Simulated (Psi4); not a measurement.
**AlSiNH6O (SMILES O[SiH2][NH][AlH2]): wB97M-V/6-31G(d) (spherical functions)**

Aim: the energy change on altering one bond length of AlSiNH6O at wB97M-V/6-31G* (spherical functions), from 2 runs. 

The results are computed with Psi4 1.11.

1 further run of the same task is left out (set aside as unsound or not needed).

### Step 1. The molecule

AlSiNH6O: 10 atoms, total charge 0, spin state singlet. As SMILES, `O[SiH2][NH][AlH2]`. The coordinates come from a PBE0-D4/def2-TZVP relaxation. This is one conformer, not always the lowest.

Bond lengths: O1–Si2 1.650 Å, Si2–N3 1.711 Å, N3–Al4 1.785 Å, O1–H5 0.958 Å, Si2–H6 1.486 Å, Si2–H7 1.491 Å, N3–H8 1.013 Å, Al4–H9 1.580 Å, Al4–H10 1.583 Å. Some angles: O1–Si2–N3 109.6°, Si2–N3–Al4 128.8°, O1–Si2–H6 111.3°, O1–Si2–H7 107.7°, N3–Si2–H6 106.5°, N3–Si2–H7 112.1°, Si2–O1–H5 117.1°, Si2–N3–H8 114.7°, Al4–N3–H8 116.5°, N3–Al4–H9 118.3°.

### Step 2. The energy at wB97M-V/6-31G(d) (spherical functions)

Contents of alh6nosi.xyz:

```xyz
10
AlH6NOSi
O     -1.817400    -0.693800    -1.056500
Si    -0.576600     0.373900    -0.851600
N      0.693300    -0.382300     0.009600
Al     1.233300    -0.094800     1.686300
H     -2.399800    -0.547900    -1.803100
H     -1.000200     1.543800    -0.039500
H     -0.142800     0.831300    -2.203200
H      1.159400    -1.127800    -0.493000
H      0.508400     1.030600     2.525200
H      2.425400    -0.984200     2.228700
```

Contents of alh6nosi_ase.py:

```python
import numpy as np
from ase.calculators.psi4 import Psi4
from ase.io import read

atoms = read('alh6nosi.xyz')
calc = Psi4(atoms=atoms, method='wb97m-v', basis='6-31G*', memory='2200MB', num_threads=1, charge=0, multiplicity=1, label='psi4-calc', reference='rks')
calc.psi4.set_options({'puream': True, 'e_convergence': 1e-09, 'd_convergence': 1e-08, 'scf_type': 'pk', 'dft_radial_points': 99, 'dft_spherical_points': 590})
atoms.calc = calc

print(f'energy: {atoms.get_potential_energy():.6f} eV')
```

Command:

```console
python alh6nosi_ase.py
```

psi4-calc.dat:

```text
[...]
  Running in c1 symmetry.
[...]
  Nuclear repulsion =  207.762866418243391
[...]
  Multiplicity = 1
[...]
  Nalpha       = 24
  Nbeta        = 24
[...]
    Number of basis functions: 76
[...]
   @RKS iter   1:  -665.17044219845195   -6.91479e-01   1.07496e-02 DIIS/ADIIS
[...]
   @RKS iter  11:  -665.45593317270720   -1.17097e-11   6.62090e-09 DIIS
[...]
    Orbital Energies [Eh]
    ---------------------
    Doubly Occupied:
       1A    -66.422069     2A    -56.296196     3A    -19.339587
       4A    -14.489445     5A     -5.456165     6A     -4.284031
       7A     -3.770486     8A     -3.769699     9A     -3.768999
      10A     -2.800883    11A     -2.794725    12A     -2.793983
      13A     -1.122686    14A     -0.946689    15A     -0.665809
      16A     -0.586388    17A     -0.559052    18A     -0.511764
      19A     -0.468608    20A     -0.448601    21A     -0.421732
      22A     -0.397413    23A     -0.388737    24A     -0.370723
[...]
  @RKS Final Energy:  -665.45593317270720
   => Energetics <=
    Nuclear Repulsion Energy =            207.7628664182433909
    One-Electron Energy =               -1333.9942967748816045
    Two-Electron Energy =                 503.3184020435201660
    DFT Exchange-Correlation Energy =     -42.7388807646079911
    Empirical Dispersion Energy =           0.0000000000000000
    VV10 Nonlocal Energy =                  0.1959759050188540
    Total Energy =                       -665.4559331727072049
[...]
 Multipole Moments:
 ------------------------------------------------------------------------------------
     Multipole            Electronic (a.u.)      Nuclear  (a.u.)        Total (a.u.)
 ------------------------------------------------------------------------------------
 L = 1.  Multiply by 2.5417464519 to convert [e a0] to [Debye]
 Dipole X            :          0.5785612           -0.5649356            0.0136256
 Dipole Y            :         -1.2605738            1.1974702           -0.0631035
 Dipole Z            :          1.0642804           -1.6518771           -0.5875967
 Magnitude           :                                                    0.5911324
[...]
```

The script printed:

```text
energy: -18107.978280 eV
```

Run time: 5.2 min. Hardware: 1 thread of Intel Xeon Platinum 8259CL at 2.50GHz (Skylake/Cascade Lake), shared host; peak memory 1.6 GiB.

### Step 3. The distorted shape at the same level

Contents of input.json:

```json
{
 "schema_name": "qcschema_input",
 "schema_version": 1,
 "molecule": {
  "schema_name": "qcschema_molecule",
  "schema_version": 2,
  "symbols": ["O", "Si", "N", "Al", "H", "H", "H", "H", "H", "H"],
  "geometry": [-3.69867024, -0.88838671, -1.71151739, -1.35389806, 1.12927388, -1.32431251, 1.04586514, -0.29973702, 0.30311963, 2.06631725, 0.24355924, 3.47162342, -4.79924673, -0.61267567, -3.12238692, -2.15438605, 3.34006447, 0.21033408, -0.53413487, 1.99363461, -3.87846634, 2.19094847, -2.13123312, -0.93163498, 0.69645478, 2.37025702, 5.05691467, 4.31905976, -1.43716317, 4.49661087],
  "molecular_charge": 0,
  "molecular_multiplicity": 1,
  "fix_symmetry": "c1"
 },
 "driver": "energy",
 "model": {
  "method": "wb97m-v",
  "basis": "6-31G*"
 },
 "keywords": {
  "puream": true,
  "e_convergence": 1e-09,
  "d_convergence": 1e-08,
  "scf_type": "pk",
  "dft_radial_points": 99,
  "dft_spherical_points": 590
 }
}
```

Command:

```console
psi4 --qcschema input.json -n 1 --memory 2200MB
```

stdout:

```text
[...]
  Running in c1 symmetry.
[...]
  Nuclear repulsion =  206.269179669886512
[...]
  Multiplicity = 1
[...]
  Nalpha       = 24
  Nbeta        = 24
[...]
    Number of basis functions: 76
[...]
   @RKS iter   1:  -665.11076328820309   -7.96122e-01   1.08278e-02 DIIS/ADIIS
[...]
   @RKS iter  12:  -665.41525183244039   -3.86535e-12   3.38447e-09 DIIS
[...]
    Orbital Energies [Eh]
    ---------------------
    Doubly Occupied:
       1A    -66.422090     2A    -56.295937     3A    -19.338612
       4A    -14.512133     5A     -5.456047     6A     -4.283547
       7A     -3.770359     8A     -3.769620     9A     -3.768875
      10A     -2.800366    11A     -2.794342    12A     -2.793461
      13A     -1.121692    14A     -0.914121    15A     -0.657815
      16A     -0.573172    17A     -0.539079    18A     -0.504723
      19A     -0.464110    20A     -0.446110    21A     -0.419410
      22A     -0.395171    23A     -0.387333    24A     -0.367962
[...]
  @RKS Final Energy:  -665.41525183244039
   => Energetics <=
    Nuclear Repulsion Energy =            206.2691796698865119
    One-Electron Energy =               -1331.1282949258325061
    Two-Electron Energy =                 501.9083190839843382
    DFT Exchange-Correlation Energy =     -42.6601733424500509
    Empirical Dispersion Energy =           0.0000000000000000
    VV10 Nonlocal Energy =                  0.1957176819714632
    Total Energy =                       -665.4152518324403900
[...]
 Multipole Moments:
 ------------------------------------------------------------------------------------
     Multipole            Electronic (a.u.)      Nuclear  (a.u.)        Total (a.u.)
 ------------------------------------------------------------------------------------
 L = 1.  Multiply by 2.5417464519 to convert [e a0] to [Debye]
 Dipole X            :          0.4637691           -0.4411407            0.0226284
 Dipole Y            :         -1.0836435            0.9994667           -0.0841769
 Dipole Z            :          1.1738882           -1.7853665           -0.6114784
 Magnitude           :                                                    0.6176598
[...]
```

The result, in JSON:

```text
{
 "driver": "energy",
 "model": {
  "method": "wb97m-v",
  "basis": "6-31G*"
 },
 "success": true,
 "return_result": -665.4152518324404,
 "properties": {
  "calcinfo_nbasis": 76,
  "calcinfo_nmo": 76,
  "calcinfo_nalpha": 24,
  "calcinfo_nbeta": 24,
  "calcinfo_natom": 10,
  "nuclear_repulsion_energy": 206.2691796698865,
  "return_energy": -665.4152518324404,
  "scf_one_electron_energy": -1331.1282949258325,
  "scf_two_electron_energy": 501.90831908398434,
  "scf_vv10_energy": 0.19571768197146325,
  "scf_xc_energy": -42.66017334245005,
  "scf_dipole_moment": [0.022628418657723692, -0.08417686282367698, -0.6114783658821636],
  "scf_total_energy": -665.4152518324404,
  "scf_iterations": 12
 }
}
```

Wall time 6 min (1 thread of Intel Xeon Platinum 8259CL at 2.50GHz (Skylake/Cascade Lake), shared host); peak memory 1.6 GiB.

### Step 4. What came out

At wB97M-V/6-31G* (spherical functions):

| quantity | value |
| --- | --- |
| first shape: total energy | -665.45593 Eh |
| first shape: dipole moment | 1.50 D |
| first shape: HOMO energy | -10.09 eV |
| first shape: LUMO energy | 0.82 eV |
| first shape: HOMO–LUMO gap | 10.91 eV |
| distorted shape: total energy | -665.41525 Eh |
| distorted shape: dipole moment | 1.57 D |
| distorted shape: HOMO energy | -10.01 eV |
| distorted shape: LUMO energy | 0.86 eV |
| distorted shape: HOMO–LUMO gap | 10.87 eV |
| energy change with the N3–H8 bond stretched from 1.013 to 1.317 Å | 1.107 eV |

With the N3–H8 bond stretched from 1.013 to 1.317 Å the energy rises by 1.11 eV (107 kJ/mol). The first shape isn't relaxed at this level, so the change isn't measured from a minimum.
